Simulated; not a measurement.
# interstitial B in Si: molecular dynamics, part 2 of 3

Aim: see whether the interstitial stays in its void or moves on. The start is relaxed first. Runs: 200 steps of 1.5 fs under a Nosé-Hoover thermostat at 1200 K; 270 steps of 1 fs at constant energy, with velocities drawn for 1680 K. The host cell (diamond) has 16 atoms; the extra atom is the last.

DFT PBE, plane waves, PAW, scalar-relativistic, collinear spin. The steps go on from the part before.

**6. What the atoms did**

One step in 8; energies are changes from step 0; msd is the mean square displacement from the start, the centre of mass held:

```
time (fs)  T (K)  potential energy change (meV/atom)  conserved energy change (meV/atom)  msd B (Å²)  msd Si (Å²)
      0.0   1200                                 0.0                                0.00       0.000        0.000
     12.0    969                                80.1                                0.34       0.023        0.013
     24.0   1627                               137.3                                0.37       0.088        0.053
     36.0    890                               109.6                                0.18       0.214        0.092
     48.0   1304                               122.3                                0.22       0.498        0.137
     60.0   1073                               175.6                                0.32       0.887        0.183
     72.0   1061                               236.0                                0.36       1.681        0.246
     84.0   1486                               241.2                                0.38       2.392        0.291
     96.0    875                               210.5                                0.39       2.722        0.342
    108.0   1513                               153.2                                0.21       2.710        0.367
    120.0    864                               164.8                                0.33       2.866        0.379
    132.0   1560                               145.6                                0.25       3.313        0.373
    144.0   1007                               118.0                                0.25       3.462        0.371
    156.0   1129                                69.9                                0.08       3.126        0.381
    168.0   1219                                78.4                                0.15       2.890        0.396
    180.0    984                                98.0                                0.25       2.921        0.417
    192.0   1450                                71.8                                0.02       3.444        0.425
    204.0    905                               123.3                                0.31       3.804        0.438
    216.0   1416                               132.8                                0.25       2.750        0.468
    228.0   1067                               153.6                                0.30       1.966        0.485
    240.0   1071                               181.2                                0.32       1.647        0.486
    252.0   1510                               196.5                                0.34       1.853        0.480
    264.0    767                               214.1                                0.36       2.356        0.476
    276.0   1847                               176.1                                0.19       2.228        0.487
    288.0    699                               179.5                                0.23       2.069        0.506
    300.0   1593                               198.6                                0.29       2.335        0.520
```

time (fs), T (K) and a bar:
```
      0.0       1200 ##############
     13.5       1034 ##########
     25.5       1399 ###################
     39.0       1173 #############
     52.5        858 #####
     64.5       1741 ############################
     78.0        782 ###
     91.5       1360 ##################
    105.0       1289 ################
    117.0        910 ######
    130.5       1696 ###########################
    144.0       1007 #########
    156.0       1129 ############
    169.5       1442 ####################
    183.0        848 #####
    195.0       1451 ####################
    208.5       1265 ###############
    222.0        861 #####
    235.5       1607 ########################
    247.5        912 ######
    261.0       1018 #########
    274.5       1829 ##############################
    286.5        662 
    300.0       1593 ########################
```

Pair distribution over the second half of the run:

| r (Å) | g Si–Si | g Si–B |
| --- | --- | --- |
| 0.68 | 0.00 | 0.00 |
| 0.84 | 0.00 | 0.00 |
| 1.00 | 0.00 | 0.00 |
| 1.16 | 0.00 | 0.00 |
| 1.32 | 0.00 | 0.00 |
| 1.48 | 0.00 | 0.00 |
| 1.64 | 0.00 | 0.00 |
| 1.80 | 0.00 | 0.31 |
| 1.96 | 0.00 | 3.50 |
| 2.12 | 0.23 | 3.90 |
| 2.28 | 2.34 | 2.08 |
| 2.44 | 3.18 | 0.68 |
| 2.60 | 1.03 | 0.44 |
| 2.76 | 0.33 | 0.00 |
| 2.92 | 0.38 | 0.00 |
| 3.08 | 0.40 | 0.17 |

First peaks of g(r) that rise above 1 (not always the tallest), and, where a minimum follows, the mean number of second-named atoms round a first-named one up to the next minimum:

```
 pair  peak (Å)  height  minimum (Å)  neighbours
Si–Si      2.36     3.4         2.84         4.0
 Si–B      2.04     4.4         2.76         0.3
```

Maxima of the velocity power spectrum (cm⁻¹, relative height; resolution about 220 cm⁻¹): 390 (91).

**7. Snapshots as a file**

Extended XYZ, with forces in eV/Å:

```xyz
17
Lattice="0.000 5.430 5.430 5.430 0.000 5.430 5.430 5.430 0.000" Properties=species:S:1:pos:R:3:forces:R:3 pbc="T T T" time_fs=49.5 T=1122 dE=2.1950
Si    0.062   -0.346   -0.032    0.201    1.488    0.419
Si    1.157    1.366    1.332    0.114   -1.521   -0.274
Si    2.864    2.242    0.095    0.324    1.995    0.533
Si    3.938    4.147    1.418   -0.025   -1.604   -0.909
Si    2.521    0.265    3.102    0.057    0.035   -0.468
Si    4.235    1.539    4.267    0.488   -0.222   -0.230
Si    5.567    2.957    2.607    0.055   -1.094   -0.273
Si    7.051    3.833    4.251   -0.746    0.048    0.189
Si    0.111    2.960    2.561   -1.639   -0.613    0.674
Si    1.524    4.208    3.803    0.691   -0.494    1.334
Si    2.756    5.727    2.527   -0.695    0.078    0.162
Si    4.306    6.716    4.016    0.342    0.216   -0.790
Si    2.562    2.677    5.492   -0.558    0.688   -0.230
Si    3.766    4.298    7.070    0.337   -0.735   -0.656
Si    5.234    4.972    5.348    0.261    0.283   -0.199
Si    6.439    6.565    6.555    0.856    1.446    0.823
B     7.030    9.694    7.093   -0.062    0.005   -0.105
17
Lattice="0.000 5.430 5.430 5.430 0.000 5.430 5.430 5.430 0.000" Properties=species:S:1:pos:R:3:forces:R:3 pbc="T T T" time_fs=100.5 T=895 dE=3.2073
Si    0.022   -0.274   -0.133    0.011   -0.215   -0.218
Si    1.171    1.060    1.389    0.142    0.969    0.307
Si    3.007    2.221    0.082   -0.713   -1.078    0.093
Si    3.831    3.998    1.227    2.178    0.021    0.119
Si    2.520    0.645    3.846   -0.270   -1.300   -0.744
Si    4.454    1.674    4.505    1.390    0.028   -1.420
Si    5.832    2.899    2.519   -1.956    1.663    0.636
Si    7.006    3.672    4.386   -0.025    0.838   -0.065
Si   -0.170    2.938    2.596    1.093    0.122   -0.595
Si    1.677    4.265    3.701   -2.032   -1.631    1.283
Si    2.693    5.692    2.274    0.282    0.783   -0.011
Si    4.380    6.631    3.793   -0.962   -0.605    0.609
Si    2.518    2.530    5.301    0.196    2.639   -0.137
Si    3.436    4.230    6.871    0.584   -1.351   -0.161
Si    5.276    4.936    5.338   -0.726    1.185    0.119
Si    6.381    6.814    6.402    0.359   -1.783    0.336
B     7.188   10.202    7.902    0.448   -0.285   -0.151
17
Lattice="0.000 5.430 5.430 5.430 0.000 5.430 5.430 5.430 0.000" Properties=species:S:1:pos:R:3:forces:R:3 pbc="T T T" time_fs=150.0 T=1638 dE=1.4574
Si    0.073    0.038   -0.184   -0.340   -1.586   -0.004
Si    1.271    0.985    1.557    0.936   -1.217    0.159
Si    2.781    2.118    0.129    0.142    1.318   -0.492
Si    4.077    3.923    1.081   -1.057    1.074   -0.965
Si    2.626    0.523    4.111    1.043    0.221   -0.094
Si    4.783    1.833    4.131   -1.675    0.882   -0.008
Si    5.632    3.194    2.498    2.262   -0.492    0.230
Si    6.866    3.951    4.585   -0.176   -0.519   -0.281
Si   -0.105    2.593    2.454   -0.264   -0.389    0.801
Si    1.206    4.040    3.676    0.201    1.515   -0.300
Si    2.692    5.404    2.296   -0.779   -0.547    0.225
Si    4.032    6.568    3.785   -0.092   -0.073    0.759
Si    2.560    2.823    4.973    1.210   -1.353    1.653
Si    3.693    3.906    6.946   -1.120    0.448   -1.295
Si    5.077    5.231    5.425    0.487    0.416    0.503
Si    6.621    6.828    6.592   -0.040    0.291   -0.533
B     7.574   10.135    8.018   -0.739    0.013   -0.359
17
Lattice="0.000 5.430 5.430 5.430 0.000 5.430 5.430 5.430 0.000" Properties=species:S:1:pos:R:3:forces:R:3 pbc="T T T" time_fs=199.5 T=1050 dE=1.7765
Si   -0.018    0.102   -0.326    0.801    1.230   -0.414
Si    1.537    0.753    1.538   -1.076    0.529    0.254
Si    2.503    2.428    0.065    0.832    0.222    0.426
Si    4.076    4.199    0.915   -0.813   -1.126    0.990
Si    3.126    0.114    4.028    0.887    1.991    1.724
Si    4.550    2.149    3.828    0.304   -0.999    0.447
Si    6.031    3.316    2.241   -0.368    0.066    0.398
Si    6.606    4.114    4.569   -0.154   -0.290   -0.561
Si   -0.191    2.204    2.655   -0.341    0.205   -0.516
Si    0.968    3.891    3.768    1.360    0.233   -0.313
Si    2.547    5.312    2.383    0.317   -1.905    1.340
Si    3.704    6.456    4.061    0.682    0.851   -0.294
Si    2.629    2.733    5.154   -0.183    0.100   -1.605
Si    3.701    3.807    6.826    1.863    0.104    0.833
Si    5.127    5.625    5.741   -1.063   -1.676   -0.318
Si    6.902    6.798    6.576   -0.720    1.224    0.007
B     7.798   10.018    8.105   -2.328   -0.758   -2.396
17
Lattice="0.000 5.430 5.430 5.430 0.000 5.430 5.430 5.430 0.000" Properties=species:S:1:pos:R:3:forces:R:3 pbc="T T T" time_fs=250.5 T=1273 dE=3.3672
Si    0.369    0.410   -0.603   -1.157   -0.440   -0.217
Si    1.131    1.089    1.380    1.969   -0.586    0.282
Si    2.488    2.830    0.146   -0.877   -0.923   -0.255
Si    4.001    4.222    1.160    0.545    0.624   -0.361
Si    3.329   -0.160    3.878   -0.576    0.145   -0.166
Si    4.656    2.045    3.641   -0.224   -0.118   -0.146
Si    6.055    3.338    1.926   -0.116    0.458    0.266
Si    6.359    4.116    4.293    0.484    0.043    0.156
Si   -0.328    2.097    2.774   -0.404    1.166    1.024
Si    0.989    3.817    3.917   -0.803   -1.983    1.257
Si    2.511    4.877    2.835    1.598    3.209   -1.406
Si    3.617    6.596    4.378   -0.255   -1.017   -0.728
Si    2.886    2.711    5.138   -0.568   -0.192   -0.175
Si    4.034    3.765    6.949   -2.388   -0.685    0.987
Si    4.982    5.412    5.907    1.609    1.714   -1.837
Si    6.833    6.762    6.548    0.765   -1.341    0.380
B     7.504   10.213    7.466    0.398   -0.077    0.941
17
Lattice="0.000 5.430 5.430 5.430 0.000 5.430 5.430 5.430 0.000" Properties=species:S:1:pos:R:3:forces:R:3 pbc="T T T" time_fs=300.0 T=1593 dE=3.3759
Si    0.445    0.365   -0.631   -0.242   -0.176    1.109
Si    1.219    1.278    1.482   -1.391   -0.675    0.691
Si    2.357    2.844    0.186    0.727    0.775   -0.421
Si    4.130    4.516    1.009   -0.784   -0.186   -0.571
Si    3.181   -0.173    3.870   -0.024    0.110    0.087
Si    4.568    1.770    3.363   -0.155    0.196    0.506
Si    6.059    3.312    1.625   -0.130   -0.799   -0.221
Si    6.364    4.024    3.916   -0.254   -0.929    1.782
Si   -0.536    2.420    3.054    1.281    0.434   -0.515
Si    1.272    3.520    4.417   -1.613    1.409   -1.742
Si    2.608    5.352    2.841    0.365   -2.535    0.989
Si    3.514    6.597    4.480    0.852    0.780    0.098
Si    2.967    2.354    5.281    1.972   -0.033   -0.610
Si    3.573    3.919    7.106    0.913    0.193   -0.531
Si    5.159    5.298    5.494   -0.113   -0.076    1.397
Si    7.159    6.499    6.672   -2.864    0.802   -1.379
B     7.178   10.299    7.733    1.460    0.711   -0.667
```

Reading of run 1. Against a set 1200 K the second half averages 1213 K with a spread of 340 K (in equilibrium 17 atoms would scatter by about 245 K, over a far longer run). A thermostat time of 5 fs is as short as the fastest vibrations or shorter, so the thermostat can drive swings of its own. The conserved energy strays from its start by at most 0.53 meV/atom, 0.4 % of the mean kinetic energy, which is good for a step of 1.5 fs. The atom that moves most swings out by 1.96 Å (the median distance to the nearest neighbour, bonds to H left out, is 2.33 Å), and none ends a neighbour distance from its start. The interstitial B17 strays up to 2.01 Å from where this run began and ends 1.56 Å from it (the host's drift taken out).

**8. Run 2**

270 steps of 1 fs at constant energy, with velocities drawn for 1680 K, starting from the last frame of an earlier run, with new velocities.

Input file input.yaml:

```yaml
crystal:
  lattice:
    - [0.0, 5.43, 5.43]
    - [5.43, 0.0, 5.43]
    - [5.43, 5.43, 0.0]
  atoms:
    - { symbol: Si, position: [-0.06539482, -0.05085742, 0.13271025] }
    - { symbol: Si, position: [0.1418782, 0.13103237, 0.09340674] }
    - { symbol: Si, position: [0.06195015, -0.02762448, 0.46177988] }
    - { symbol: Si, position: [0.1284926, 0.05737694, 0.70313264] }
    - { symbol: Si, position: [0.04750964, 0.66515094, -0.0793977] }
    - { symbol: Si, position: [0.05194437, 0.56736928, 0.27395065] }
    - { symbol: Si, position: [-0.10325445, 0.40258275, 0.71325613] }
    - { symbol: Si, position: [0.14510005, 0.57605229, 0.59592887] }
    - { symbol: Si, position: [0.55342893, 0.0091028, -0.10782667] }
    - { symbol: Si, position: [0.61369135, 0.19967491, 0.03458184] }
    - { symbol: Si, position: [0.51425483, 0.00899616, 0.47130644] }
    - { symbol: Si, position: [0.69646018, 0.12855051, 0.51852471] }
    - { symbol: Si, position: [0.42985487, 0.54268714, 0.00370781] }
    - { symbol: Si, position: [0.68618255, 0.62249158, 0.03552048] }
    - { symbol: Si, position: [0.51866124, 0.49302417, 0.45706517] }
    - { symbol: Si, position: [0.55360348, 0.67512128, 0.64333313] }
    - { symbol: B, position: [0.99944011, 0.42463208, 0.89732383], spin: 1.0 }
magnetization:
  spin_polarized: true
basis:
  ecutwfc: 420.0
kpoints:
  mp_grid: { grid: [2, 2, 2] }
hamiltonian:
  xc: pbe
  pseudopotentials: { kind: paw, paw: { folder: soft_1 } }
scf:
  occupations: { method: fermi_dirac, width: 0.05 }
  lower_state_search: "off"
md:
  timestep: 1
  n_steps: 270
  ensemble: nve
  temperature: 1680.0
  initial_velocities: maxwell_boltzmann
  seed: 552315
```

Launch:

```bash
$ dft run input.yaml --threads 1 --pin off --max-ram 3072MiB --backend cpu --events-out ev --progress --plain --runs-dir out
```

Output, shortened:

```text
Warning: md: disabling space-group detection — thermal motion breaks the input geometry's symmetry, so no spatial operation reduces the k-mesh or symmetrises the density; time reversal is kept, so that k and −k are solved as one point where they differ and the mesh holds both, and exact [...]
Warning: RAYON_NUM_THREADS=1 ignored (pool sized by the plan → 1); use --threads N
[...]
Pseudopotentials: kind: paw
Pseudopotential: Si, paw, valence charge 4, recommended cutoff 420 eV (normal), <dir>
Pseudopotential: B, paw, valence charge 3, recommended cutoff 420 eV (normal), <dir>
Functional definition: PBE
[...]
Crystal: 17 atoms, lattice volume = 320.206 Å³
[...]
WARN: the starting moments were not kept: the SCF closed with an absolute magnetisation of 1.5e-5 μB, where they sum to 1 μB in size (1 site). That is at most 0.1 of that sum. Measured as dr2_m measures the in/out step, that magnetisation stands 5.3e-12 eV from none, at or under the [...]
md step     0: t =     0.00 fs  T =  1680.0 K  F+E_penalty+E_count = -10320.70426819 eV  E_kin = 3.474509 eV  conserved = -10317.22975942 eV  (15 SCF iters)
[...]
Starting moments: Σ|m| = 1 μB on 1 of 17 sites; this step starts from the density that it was given
[...]
SCF iter   1: F=—  HF=-10320.620716 eV  |F-HF|=—  |Δ(HF+E_count)|=         —  Δρ=7.46e-4 (↑6.23e-4 ↓7.46e-4)  dr2=9.49e-3  dr2_m=5.86e-5  M=0.000 μB ∫|m|=0.006 μB  β_m=0.30  ethr=1.14e-5  ⟨swp⟩=6.0  Hψ=3877  notcnv=0  defer=3
[...]
spin=Collinear: Kerker preconditioning applied to the charge; magnetization (m = ρ↑ − ρ↓) channel mixes plain (no charge-response kernel on spin).
```

**9. More of the same log: dynamics from the last frame of the run before**

The log, continued, shortened:

```text
SCF iter   2: F=—  HF=-10320.619488 eV  |F-HF|=—  |Δ(HF+E_count)|=   1.23e-3  Δρ=5.38e-4 (↑4.44e-4 ↓5.38e-4)  dr2=4.71e-3  dr2_m=3.40e-5  M=0.000 μB ∫|m|=0.005 μB  β_m=0.65  ethr=1.14e-5  ⟨swp⟩=1.0  Hψ=832  notcnv=0  defer=2
[...]
md step     1: t =     1.00 fs  T =  1638.4 K  F+E_penalty+E_count = -10320.61826872 eV  E_kin = 3.388539 eV  conserved = -10317.22972953 eV  (6 SCF iters)
[...]
  atom   4  Si     0.78916113    -0.45030871    -0.16961888
  atom   5  Si     0.13491109     0.52483335    -0.73819501
  atom   6  Si     0.24193521    -0.16060712     1.44008115
  atom   7  Si    -0.20132756     1.20704431    -0.41020904
  atom   8  Si     0.37148478    -1.50385653     0.46776244
[...]
--- MD trajectory: 270 steps, t = 0.0 → 270.0 fs ---
  final state: T = 1220.1 K   F+E_penalty+E_count = -10319.75116666 eV   E_kin = 2.523306 eV
  conserved energy: peak-to-peak 2.827e-3 eV (1.663e-4 eV/atom) over 270.0 fs
```

It took 29 min on 1 thread of Intel Xeon 6975P-C (Granite Rapids), shared host; peak memory 0.69 GiB.

**10. The trajectory**

One step in 14; energies are changes from step 0; msd is the mean square displacement from the start, the centre of mass held:

| time (fs) | T (K) | potential energy change (meV/atom) | total energy change (meV/atom) | msd Si (Å²) | msd B (Å²) |
| --- | --- | --- | --- | --- | --- |
| 0.0 | 1680 | 0.0 | 0.00 | 0.000 | 0.000 |
| 14.0 | 1087 | 72.2 | 0.15 | 0.020 | 0.029 |
| 28.0 | 1614 | 8.0 | 0.00 | 0.061 | 0.073 |
| 42.0 | 1033 | 78.8 | 0.12 | 0.121 | 0.109 |
| 56.0 | 1096 | 71.1 | 0.08 | 0.155 | 0.065 |
| 70.0 | 1461 | 26.7 | 0.06 | 0.167 | 0.111 |
| 84.0 | 1284 | 48.3 | 0.09 | 0.192 | 0.245 |
| 98.0 | 1047 | 77.1 | 0.09 | 0.235 | 0.373 |
| 112.0 | 1107 | 69.8 | 0.09 | 0.282 | 0.360 |
| 126.0 | 1431 | 30.4 | 0.08 | 0.320 | 0.456 |
| 140.0 | 1553 | 15.5 | 0.04 | 0.364 | 0.674 |
| 154.0 | 1195 | 59.1 | 0.11 | 0.416 | 0.580 |
| 168.0 | 1296 | 46.8 | 0.09 | 0.454 | 0.296 |
| 182.0 | 1505 | 21.4 | 0.07 | 0.484 | 0.144 |
| 196.0 | 1475 | 25.0 | 0.03 | 0.516 | 0.205 |
| 210.0 | 976 | 85.8 | 0.15 | 0.541 | 0.278 |
| 224.0 | 1446 | 28.5 | 0.04 | 0.546 | 0.067 |
| 238.0 | 1366 | 38.3 | 0.10 | 0.542 | 0.056 |
| 252.0 | 1480 | 24.3 | 0.07 | 0.540 | 0.053 |
| 266.0 | 1318 | 44.1 | 0.09 | 0.522 | 0.044 |
| 270.0 | 1220 | 56.1 | 0.11 | 0.512 | 0.043 |

time (fs), T (K) and a bar:
```
      0.0       1680 ##############################
     12.0       1084 #######
     23.0       1489 #######################
     35.0       1453 #####################
     47.0        891 
     59.0       1204 ############
     70.0       1461 ######################
     82.0       1325 ################
     94.0       1119 #########
    106.0       1014 #####
    117.0       1223 #############
    129.0       1488 #######################
    141.0       1534 ########################
    153.0       1201 ############
    164.0       1264 ##############
    176.0       1407 ####################
    188.0       1570 ##########################
    200.0       1302 ################
    211.0        993 ####
    223.0       1425 ####################
    235.0       1399 ###################
    247.0       1414 ####################
    258.0       1482 ######################
    270.0       1220 #############
```

Pair distribution over the second half of the run:

```
r (Å)  g Si–Si  g Si–B
 0.68     0.00    0.00
 0.84     0.00    0.00
 1.00     0.00    0.00
 1.16     0.00    0.00
 1.32     0.00    0.00
 1.48     0.00    0.00
 1.64     0.00    0.00
 1.80     0.00    0.12
 1.96     0.00    2.31
 2.12     0.32    4.81
 2.28     1.88    1.79
 2.44     2.31    1.36
 2.60     1.75    0.07
 2.76     1.01    0.29
 2.92     0.58    0.32
 3.08     0.34    0.29
```

First peaks of g(r) that rise above 1 (not always the tallest), and, where a minimum follows, the mean number of second-named atoms round a first-named one up to the next minimum:

| pair | peak (Å) | height | minimum (Å) | neighbours |
| --- | --- | --- | --- | --- |
| Si–Si | 2.44 | 2.3 | - | - |
| Si–B | 2.12 | 4.8 | 2.60 | 0.3 |

Maxima of the velocity power spectrum (cm⁻¹, relative height; resolution about 250 cm⁻¹): 310 (100).

(Part 2 of 3 ends here.)
